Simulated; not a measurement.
# Two structures of K: comparison of enthalpies under pressure, by script

At what pressure does K change structure? Aim: a comparison of enthalpies under pressure, for two structures of K, run from a script.

All numbers are computed with an electronic-structure code, driven from Python. Level of theory: DFT LDA, plane waves, PAW.

## (1) The structure

K P6_3/mmc: Symmetry: P6_3/mmc, No. 194, hexagonal system. Conventional cell: a = 4.650 Å, b = 4.650 Å, c = 7.593 Å, α = 90.00°, β = 90.00°, γ = 120.00°.

K Im-3m: Symmetry: Im-3m, No. 229, cubic system. The conventional cell has a = 5.220 Å, b = 5.220 Å, c = 5.220 Å, α = 90.00°, β = 90.00°, γ = 90.00°.

No structure file is read: the coordinates are typed or built in the script.

## (2) The code

k_transition.py reads:

```python
# -*- coding: utf-8 -*-
from dataclasses import dataclass
import warnings

import dft as az
import numpy as np


@dataclass(frozen=True)
class RunConfig:
    xc: str = "lda"
    kspacing: float = 0.3
    occupations: str = "fermi_dirac"
    width_ev: float = 0.1


cfg = RunConfig()


def hcp(a_site, a):
    return (
        az.Lattice.from_parameters(a, a, 1.633 * a, alpha=90, beta=90, gamma=120)
        .space_group(194)
        .atom(a_site, (1 / 3, 2 / 3, 0.25))
    )


def bcc(first, a):
    return (
        az.Lattice.bcc(a)
        .space_group(229)
        .atom(first, (0, 0, 0))
        .primitive()
    )


def run_phase(name, crystal, pressure=0.0):
    calc = (
        crystal.calculation()
        .functional(cfg.xc)
        .basis(21 * az.Ha)
        .kpoints(spacing=cfg.kspacing)
        .occupations(cfg.occupations, width=cfg.width_ev)
    )
    calc = calc.relax(force_tolerance=0.03, cell=True, pressure=pressure)
    return calc.run(threads=1)


def volume_per_atom(outcome):
    return abs(np.linalg.det(outcome.lattice.cell_ang)) / len(outcome.lattice.sites)

warnings.simplefilter("ignore", az.DeckWarning)

phases = {}
phases["hcp"] = hcp("K", 4.65)
phases["bcc"] = bcc("K", 5.22)

pressures = [0, 5, 10, 20]
enthalpy, volume = {name: [] for name in phases}, {name: [] for name in phases}
for p in pressures:
    for name, crystal in phases.items():
        o = run_phase(name, crystal, pressure=p)
        volume[name].append(volume_per_atom(o))
        enthalpy[name].append(o.report["energy_sigma0_ev"] / len(o.lattice.sites) + p * volume[name][-1] / 160.21766)
gap = np.array(enthalpy["bcc"]) - np.array(enthalpy["hcp"])
rows = [(p, va, vb, 1000 * d) for p, va, vb, d in zip(pressures, volume["hcp"], volume["bcc"], gap)]
print("   P (GPa)  V hcp (A^3/atom)  V bcc (A^3/atom)  H(bcc) - H(hcp) (meV/atom)")
for row in rows:
    print(f"{row[0]:10d}  {row[1]:16.3f}  {row[2]:16.3f}  {row[3]:+26.1f}")
crossings = [p0 - g0 * (p1 - p0) / (g1 - g0) for p0, p1, g0, g1 in zip(pressures, pressures[1:], gap, gap[1:]) if g0 * g1 < 0]
print("crossing near", [round(float(p), 1) for p in crossings], "GPa") if crossings else print("no crossing in this range")
```

## (3) The input behind the calls

The package turns the script's settings into the engine's input (first run):

```yaml
crystal:
  lattice:
    a: 4.65
    b: 4.65
    c: 7.593450000000001
    alpha: 90.0
    beta: 90.0
    gamma: 120.0
  space_group: 194
  atoms:
    - { symbol: K, position: [0.3333333333333333, 0.6666666666666666, 0.25] }
basis:
  ecutwfc: 571.4391111657479
kpoints:
  mp_grid:
    kspacing: 0.3
hamiltonian:
  xc: lda
scf:
  occupations:
    method: fermi_dirac
    width: 0.1
relax:
  f_tol: 0.03
  cell:
    p_target: 0.0
```

## (4) Launch

On the command line:

```sh
> python k_transition.py
```

Output:

```text
   P (GPa)  V hcp (A^3/atom)  V bcc (A^3/atom)  H(bcc) - H(hcp) (meV/atom)
         0            64.940            64.378                        +4.3
         5            40.468            40.302                        -0.6
        10            32.886            32.876                        -7.2
        20            24.757            25.403                       +19.8
crossing near [4.4, 12.7] GPa
```

Wall time 68 s (1 thread of Arm Neoverse V1, shared host); peak memory 0.45 GiB.

## (5) The runs side by side

One row for each of the 8 runs:

| run | system | space group at the end | pressure asked (GPa) | energy from run 1 (meV/atom) | final volume (Å³/atom) | pressure (GPa) | SCF cycles in all | CPU time (s) |
| --- | --- | --- | --- | --- | --- | --- | --- | --- |
| 1 | K (2 atoms) | P6_3/mmc | 0 | 0.00 | 64.94 | -0.01 | 24 | 7.1 |
| 2 | K (1 atom) | Im-3m | 0 | 4.26 | 64.38 | 0.02 | 23 | 3.5 |
| 3 | K (2 atoms) | P6_3/mmc | 5 | 261.95 | 40.47 | 4.97 | 36 | 9.9 |
| 4 | K (1 atom) | Im-3m | 5 | 266.56 | 40.30 | 4.97 | 35 | 4.9 |
| 5 | K (2 atoms) | P6_3/mmc | 10 | 607.83 | 32.89 | 10.00 | 45 | 12 |
| 6 | K (1 atom) | Im-3m | 10 | 601.27 | 32.88 | 10.00 | 42 | 6.2 |
| 7 | K (2 atoms) | P6_3/mmc | 20 | 1339.37 | 24.76 | 20.00 | 58 | 16 |
| 8 | K (1 atom) | Im-3m | 20 | 1278.44 | 25.40 | 19.99 | 45 | 6.4 |

Energies are extrapolated to zero smearing width, as in the script. 

Enthalpy H = E + pV of the second structure less the first:

| pressure (GPa) | ΔH (meV/atom) |
| --- | --- |
| 0 | 4.3 |
| 5 | -0.6 |
| 10 | -7.2 |
| 20 | 19.8 |

## (6) The relaxation of run 3, step by step

Step by step:

| step | energy from step 1 (eV/cell) | largest force component (eV/Å) | pressure (GPa) | volume (Å³) |
| --- | --- | --- | --- | --- |
| 1 | 0.0000 | 0.0000 | -0.34 | 142.19 |
| 2 | -0.0084 | 0.0000 | 0.27 | 122.59 |
| 3 | 0.0764 | 0.0000 | 1.39 | 104.86 |
| 4 | 0.3019 | 0.0000 | 3.36 | 88.90 |
| 5 | 0.5720 | 0.0000 | 5.47 | 78.92 |
| 6 | 0.5065 | 0.0000 | 4.97 | 80.94 |
| 7 | 0.5066 | 0.0000 | 4.97 | 80.94 |

Step 1 is the start.

«Before» is this run's own start, a guessed cell, not the cell at zero pressure.

|  | before | after | change |
| --- | --- | --- | --- |
| a (Å) | 4.650 | 3.855 | -17.1 % |
| b (Å) | 4.650 | 3.855 | -17.1 % |
| c (Å) | 7.593 | 6.288 | -17.2 % |
| volume (Å³/atom) | 71.10 | 40.47 | -43.1 % |
| shortest distance (Å) | 4.650 | 3.852 | -17.2 % |
| space group (0.01 Å) | P6_3/mmc | P6_3/mmc | same |

Forces and stress were held to the start's 24 operations: a distortion of lower symmetry was not tested.

Under a set pressure the enthalpy E + pV is minimised, so E itself may rise.

## (7) Path of the relaxation of run 7

Step by step:

```
step  energy from step 1 (eV/cell)  largest force component (eV/Å)  pressure (GPa)  volume (Å³)
   1                        0.0000                          0.0000           -0.34       142.19
   2                       -0.0082                          0.0000            0.28       122.43
   3                        0.0787                          0.0000            1.41       104.60
   4                        0.3088                          0.0000            3.41        88.58
   5                        0.7500                          0.0000            6.81        74.26
   6                        1.4762                          0.0000           12.02        61.60
   7                        2.5006                          0.0000           18.89        50.83
   8                        2.6734                          0.0000           20.08        49.39
   9                        2.6778                          0.0000           20.12        49.35
  10                        2.6625                          0.0000           20.04        49.47
  11                        2.6567                          0.0000           20.00        49.51
  12                        2.6568                          0.0000           20.00        49.51
```

Step 1 is the start.

«Before» is this run's own start, a guessed cell, not the cell at zero pressure.

|  | before | after | change |
| --- | --- | --- | --- |
| a (Å) | 4.650 | 3.222 | -30.7 % |
| b (Å) | 4.650 | 3.222 | -30.7 % |
| c (Å) | 7.593 | 5.506 | -27.5 % |
| volume (Å³/atom) | 71.10 | 24.76 | -65.2 % |
| shortest distance (Å) | 4.650 | 3.222 | -30.7 % |
| space group (0.01 Å) | P6_3/mmc | P6_3/mmc | same |

The run keeps the 24 symmetry operations of the start, so it could not have lowered the symmetry.

Under a set pressure the enthalpy E + pV is minimised, so E itself may rise.

## (8) Outcome

| quantity | value |
| --- | --- |
| runs compared | 8 |
| crossings of the enthalpies | 2 |

In words: The enthalpies cross 2 times and stay within 7 meV/atom between the crossings: differences so small aren't settled on this mesh, so no transition can be read off. In CPU time, run 7 cost about 4.6 times as much as run 2. In run 3, the volume shrank by 43.1 % over 5 moves under the 5 GPa asked, and the space group stayed P6_3/mmc. In run 7, over 10 moves the cell shrank by 65.2 % in volume under the 20 GPa asked, and the space group stayed P6_3/mmc. What to keep in mind:
- At a fixed pressure a relaxation lowers the enthalpy F + PV, while F alone can rise.
- For the metals among these phases the mesh is modest: their energies are good to some meV an atom at best.
- The smearing is wide enough that free energy and stress hold a thermal part of the electrons.
- These metals are very soft, so angles and axial ratios aren't settled by this mesh and stress tolerance.
- Only these two structures are compared, at zero temperature and with their symmetry kept; either may be hypothetical, and another phase may be lower than both. Differences under a few tens of meV an atom lie within the error of mesh and functional.
- The cells are prototypes set up for this calculation and needn't exist.
